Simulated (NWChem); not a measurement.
System: C$_{3}$H$_{6}$O$_{3}$; SMILES O1COCOC1

```xyz
12

C      0.2934    -1.2865     0.1734
O     -0.9760    -0.9053    -0.2587
C     -1.2609     0.3892     0.1734
O     -0.2960     1.2979    -0.2587
C      0.9675     0.8973     0.1734
O      1.2720    -0.3926    -0.2587
H      0.5184    -2.2702    -0.2581
H      0.3076    -1.3479     1.2872
H     -1.3211     0.4075     1.2872
H     -2.2253     0.6861    -0.2581
H      1.0135     0.9404     1.2872
H      1.7068     1.5841    -0.2581
```
Atoms are numbered in this order, from 1.

Program: NWChem. Medium grid unless said otherwise, to which SCAN and Minnesota functionals are sensitive. Geometry: optimised at PBE0/def2-SVP.

Problem. Order these by “orbital gap (eV)”, lowest first: M06-2X/def2-TZVPD; LDA (Slater exchange, VWN5)/def2-TZVPD; PBE0/def2-TZVPD; r2SCAN/def2-TZVPD; Hartree-Fock/def2-TZVPD.

Solution. LDA (Slater exchange, VWN5)/def2-TZVPD (6.48), r2SCAN/def2-TZVPD (7.40), PBE0/def2-TZVPD (8.48), M06-2X/def2-TZVPD (10.07), Hartree-Fock/def2-TZVPD (13.83)
